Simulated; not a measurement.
**Ta6Tl2S (element-swapped structure): how the settings move a single-point run**

Question: which choices in the input matter for Ta6Tl2S (element-swapped structure)?

Program: an electronic-structure code. Level of theory: reference: DFT r2SCAN, plane waves, PAW, scalar-relativistic, no spin polarisation. These are calculated values, not measurements.

## (1) The system as given

It takes space group Fm-3m (No. 225, cubic). The conventional cell has a = 9.018 Å, b = 9.018 Å, c = 9.018 Å, α = 90.00°, β = 90.00°, γ = 90.00°. S (site symmetry m-3m) is surrounded by 6 Ta at 2.21 Å. Tl (site symmetry -43m) has 12 Ta at 3.19 Å as nearest neighbours. Around Ta (site symmetry 4mm) lie 1 S at 2.21 Å.

Coordinates:

```cif
data_structure
_symmetry_space_group_name_H-M 'P 1'
_symmetry_Int_Tables_number 1
_cell_length_a 6.3769
_cell_length_b 6.3769
_cell_length_c 6.3769
_cell_angle_alpha 60.000
_cell_angle_beta 60.000
_cell_angle_gamma 60.000
_cell_volume 183.36
loop_
_atom_site_label
_atom_site_type_symbol
_atom_site_fract_x
_atom_site_fract_y
_atom_site_fract_z
_atom_site_occupancy
S1 S 0.00000 0.00000 0.00000 1
Tl1 Tl 0.25000 0.25000 0.25000 1
Tl2 Tl 0.75000 0.75000 0.75000 1
Ta1 Ta 0.75500 0.24500 0.24500 1
Ta2 Ta 0.24500 0.75500 0.24500 1
Ta3 Ta 0.24500 0.75500 0.75500 1
Ta4 Ta 0.75500 0.24500 0.75500 1
Ta5 Ta 0.24500 0.24500 0.75500 1
Ta6 Ta 0.75500 0.75500 0.24500 1
```

## (2) Baseline

Contents of input.yaml:

```yaml
crystal:
  lattice:
    - [0.0, 4.509147, 4.509147]
    - [4.509147, 0.0, 4.509147]
    - [4.509147, 4.509147, 0.0]
  atoms:
    - { symbol: S, position: [0.0, 0.0, 0.0] }
    - { symbol: Tl, position: [0.25, 0.25, 0.25] }
    - { symbol: Tl, position: [0.75, 0.75, 0.75] }
    - { symbol: Ta, position: [0.755, 0.245, 0.245] }
    - { symbol: Ta, position: [0.245, 0.755, 0.245] }
    - { symbol: Ta, position: [0.245, 0.755, 0.755] }
    - { symbol: Ta, position: [0.755, 0.245, 0.755] }
    - { symbol: Ta, position: [0.245, 0.245, 0.755] }
    - { symbol: Ta, position: [0.755, 0.755, 0.245] }
  symmetry: { tolerance: 0.0003 }
kpoints:
  mp_grid: { grid: [4, 4, 4], shift: [0, 0, 0] }
magnetization:
  spin_polarized: false
scf:
  occupations: { method: cold, width: 0.0167 }
hamiltonian:
  pseudopotentials: { kind: paw }
  xc: r2scan
basis:
  ecutwfc: 500
output:
  forces: true
  stress: true
  eigenvalues: true
  write_density: true
  write_potential: true
  elf: true
  volumetric_format: npy
```

Run with:

```bash
> dft run input.yaml --threads 1 --pin off --max-ram 2560MiB --backend cpu --events-out ev --progress --plain --runs-dir out
```

The program printed, cut to the lines that bear on the results:

```text
Warning: RAYON_NUM_THREADS=1 ignored (pool sized by the plan → 1); use --threads N
[...]
Pseudopotentials: kind: paw
Pseudopotential: S, paw, valence charge 6, recommended cutoff 500 eV (meta_gga), S.paw
Pseudopotential: Tl, paw, valence charge 13, recommended cutoff 500 eV (meta_gga), Tl.paw
Pseudopotential: Ta, paw, valence charge 13, recommended cutoff 500 eV (meta_gga), Ta.paw
Functional definition: r2SCAN
[...]
Crystal: 9 atoms, lattice volume = 183.364 Å³
Basis set: ecut = 500 eV, 4645 PW (Γ), exchange–correlation on 192×192×192 points (64 copies of the dense FFT grid, shifted against one another)
Bands: 66, of which v1, the nominal top of the filled ones, is band 55 counted from 1 (54 counted from 0)
Symmetry: 48 space group operations
Space group: Fm-3m (ITA 225), of the structure as read, at distance tolerance 1.7e-3 Å
k-points: 8 of 64
[...]
SCF iter   1: F=—  HF=-83482.776084 eV  |F-HF|=—  |Δ(HF+E_count)|=         —  Δρ=9.97e-3  dr2=1.95e-1  dr2_τ=2.08e-1  ethr=1.77e-3  ⟨swp⟩=7.1  Hψ=2144  notcnv=0
[...]
SCF iter   7: F=-83482.915522 eV  HF=-83482.915522 eV  |F-HF|=1.53e-8  |Δ(HF+E_count)|=   5.16e-7  S|Δr|=    0.00e0  Δρ=4.50e-6  dr2=3.10e-8  dr2_τ=4.17e-9  ethr=9.09e-11  ⟨swp⟩=16.1  Hψ=3959  notcnv=0
[...]
SCF converged after 7 iterations
Stability not checked: this state was not tested for a lower state beside it, because cold or Methfessel-Paxton smearing, or corrected tetrahedra, fill the levels in a way that the test cannot read (fill_not_monotonic; see scf.lower_state_search)
Free energy (F): -83482.915522 eV
[...]
E sigma→0 (E₀):  -83482.915498 eV
Entropy (-TS):   -0.000071 eV (-0.008 meV/atom)
Fermi energy:    15.562041 eV
Step filling:    the computed levels leave a gap of 0.0294 eV = 1.8 smearing widths at the electron count; against every level under it full and every level over it empty, smearing changes F+E_penalty+E_count by +0.209 meV and its σ→0 estimate by +0.233 meV
[...]
--- Forces (eV/Å), atoms counted from 1 ---
  atom   1  S     -0.00000000    -0.00000000    -0.00000000
  atom   2  Tl     0.00000000     0.00000000    -0.00000000
  atom   3  Tl     0.00000000     0.00000000     0.00000000
  atom   4  Ta     4.51215412    -0.00000000     0.00000000
  atom   5  Ta     0.00000000     4.51215412     0.00000000
  atom   6  Ta    -4.51215412     0.00000000     0.00000000
  atom   7  Ta    -0.00000000    -4.51215412    -0.00000000
  atom   8  Ta    -0.00000000     0.00000000     4.51215412
[...]
--- Stress (GPa, compression-positive) ---
       -5.128723       0.000000       0.000000
        0.000000      -5.128723      -0.000000
        0.000000       0.000000      -5.128723
  P = ⅓ Tr σ = -5.1287 GPa (-51.287 kbar)
--- Band table (eV; the first three rows and the last of 8) ---
[...]
```

Wall time 14 s (1 thread of AMD EPYC 7R13 (Zen 3), shared host); peak memory 0.98 GiB.

## (3) Changing settings: hubbard.sites [{species: Ta, l: d, u_eff: 5.0}], hubbard.double_counting fll, ecutwfc 29.4 Ry

Edit input.yaml of step 2 so:

```diff
@@ -25,4 +25,5 @@
   xc: r2scan
+  hubbard: { sites: [{ species: Ta, l: d, u_eff: 5.0 }], double_counting: fll }
 basis:
-  ecutwfc: 500
+  ecutwfc: "29.4 Ry"
 output:
@@ -31,5 +32 @@
   eigenvalues: true
-  write_density: true
-  write_potential: true
-  elf: true
-  volumetric_format: npy
```

Run with:

```bash
> dft run input.yaml --threads 1 --pin off --max-ram 2560MiB --backend cpu --events-out ev --progress --plain --runs-dir out
```

The program printed, cut to the lines that bear on the results:

```text
Warning: basis.ecutwfc = 400.00737781602356 eV is below the records' recommended 500 eV, and the density's cutoff is lower with it unless basis.ecutrho_ratio is high enough to keep the records' density cutoff: compare with a run at a higher cutoff
Warning: RAYON_NUM_THREADS=1 ignored (pool sized by the plan → 1); use --threads N
S: projections on atomic orbitals take those of the free atom [Ne] 3s2 3p4, of charge +0.00 (hamiltonian.pseudopotentials.projection_atoms); the dataset's partial waves leave at most 1.6e-7 of an orbital's norm unspanned inside its sphere
Tl: projections on atomic orbitals take those of the free atom [Xe 4f14] 5d10 6s2 6p1, of charge +0.00 (hamiltonian.pseudopotentials.projection_atoms); the dataset's partial waves leave at most 3.0e-5 of an orbital's norm unspanned inside its sphere
[...]
Stability not checked: this state was not tested for a lower state beside it, because cold or Methfessel-Paxton smearing, or corrected tetrahedra, fill the levels in a way that the test cannot read (fill_not_monotonic; see scf.lower_state_search)
Free energy (F): -83448.640238 eV
[...]
E sigma→0 (E₀):  -83448.639888 eV
Entropy (-TS):   -0.001050 eV (-0.117 meV/atom)
Fermi energy:    15.614618 eV
[...]
--- Forces (eV/Å), atoms counted from 1 ---
  atom   1  S     -0.00000000    -0.00000000     0.00000000
  atom   2  Tl    -0.00000000    -0.00000000     0.00000000
  atom   3  Tl     0.00000000     0.00000000     0.00000000
  atom   4  Ta     5.15063648    -0.00000000     0.00000000
  atom   5  Ta     0.00000000     5.15063648     0.00000000
  atom   6  Ta    -5.15063648     0.00000000    -0.00000000
  atom   7  Ta    -0.00000000    -5.15063648     0.00000000
  atom   8  Ta     0.00000000    -0.00000000     5.15063648
[...]
--- Stress (GPa, compression-positive) ---
        0.245065      -0.000000       0.000000
        0.000000       0.245065       0.000000
        0.000000       0.000000       0.245065
  P = ⅓ Tr σ = 0.2451 GPa (2.451 kbar)
--- Band table (eV; the first three rows and the last of 8) ---
[...]
Occupation matrices written to <dir>
```

It took 15 s on 1 thread of AMD EPYC 7R13 (Zen 3), shared host; peak memory 0.95 GiB.

Changing the Hubbard U and cutoff moves the energy by +3.81 eV/atom, and the pressure goes from -5.1 to 0.2 GPa and the largest force goes from 4.51 to 5.15 eV/Å. The U term adds an energy of its own, so the shift says nothing about which run is better. The log warns that the cutoff is under what these potentials recommend, so the shift holds truncation error.

## (4) Variant: pseudopotentials.kind nc, pseudopotentials.accuracy standard

Edit input.yaml of step 2 so:

```diff
@@ -23,3 +23,3 @@
 hamiltonian:
-  pseudopotentials: { kind: paw }
+  pseudopotentials: { kind: nc, accuracy: standard }
   xc: r2scan
```

Run with:

```bash
> dft run input.yaml --threads 1 --pin off --max-ram 2560MiB --backend cpu --events-out ev --progress --plain --runs-dir out
```

The program printed, cut to the lines that bear on the results:

```text
Warning: basis.ecutwfc = 500 eV is below the records' recommended 820 eV, and the density's cutoff is lower with it unless basis.ecutrho_ratio is high enough to keep the records' density cutoff: compare with a run at a higher cutoff
Warning: hamiltonian.xc reads the kinetic-energy density τ on the library's norm-conserving files, and those of S, Tl, Ta were made for PBE. This build holds files of S, Tl, Ta that were made for r²SCAN, which a deck under this functional can read where it names no table [...]
Warning: RAYON_NUM_THREADS=1 ignored (pool sized by the plan → 1); use --threads N
[...]
Pseudopotentials: kind: nc
Pseudopotential: S, nc, valence charge 6, recommended cutoff 770 eV (normal), S.nc.paw (PseudoDojo's, or run here from an input of PseudoDojo's; its table is named by hamiltonian.pseudopotentials.accuracy)
Pseudopotential: Tl, nc, valence charge 13, recommended cutoff 820 eV (normal), Tl.nc.paw (PseudoDojo's, or run here from an input of PseudoDojo's; its table is named by hamiltonian.pseudopotentials.accuracy)
[...]
Free energy (F): -14460.964982 eV
[...]
E sigma→0 (E₀):  -14460.964746 eV
Entropy (-TS):   -0.000708 eV (-0.079 meV/atom)
Fermi energy:    15.457718 eV
Step filling:    the computed levels leave a gap of 0.0188 eV = 1.1 smearing widths at the electron count; against every level under it full and every level over it empty, smearing changes F+E_penalty+E_count by -6.17e-3 meV and its σ→0 estimate by +0.230 meV
[...]
--- Forces (eV/Å), atoms counted from 1 ---
  atom   1  S     -0.00000000    -0.00000000    -0.00000000
  atom   2  Tl     0.00000000    -0.00000000     0.00000000
  atom   3  Tl    -0.00000000    -0.00000000    -0.00000000
  atom   4  Ta     4.42827864     0.00000000     0.00000000
  atom   5  Ta    -0.00000000     4.42827864    -0.00000000
  atom   6  Ta    -4.42827864    -0.00000000     0.00000000
  atom   7  Ta     0.00000000    -4.42827864    -0.00000000
  atom   8  Ta     0.00000000     0.00000000     4.42827864
[...]
--- Stress (GPa, compression-positive) ---
       -6.519743      -0.000000      -0.000000
        0.000000      -6.519743       0.000000
        0.000000      -0.000000      -6.519743
  P = ⅓ Tr σ = -6.5197 GPa (-65.197 kbar)
--- Band table (eV; the first three rows and the last of 8) ---
[...]
```

Run time: 14 s. Hardware: 1 thread of AMD EPYC 7R13 (Zen 3), shared host; peak memory 0.78 GiB.

A change of potentials puts the total energy on another scale; the pressure goes from -5.1 to -6.5 GPa and the largest force goes from 4.51 to 4.43 eV/Å. The cutoff is far under what these potentials recommend, so these values carry a basis error that can be large.

(Continued in part 2 of 2.)
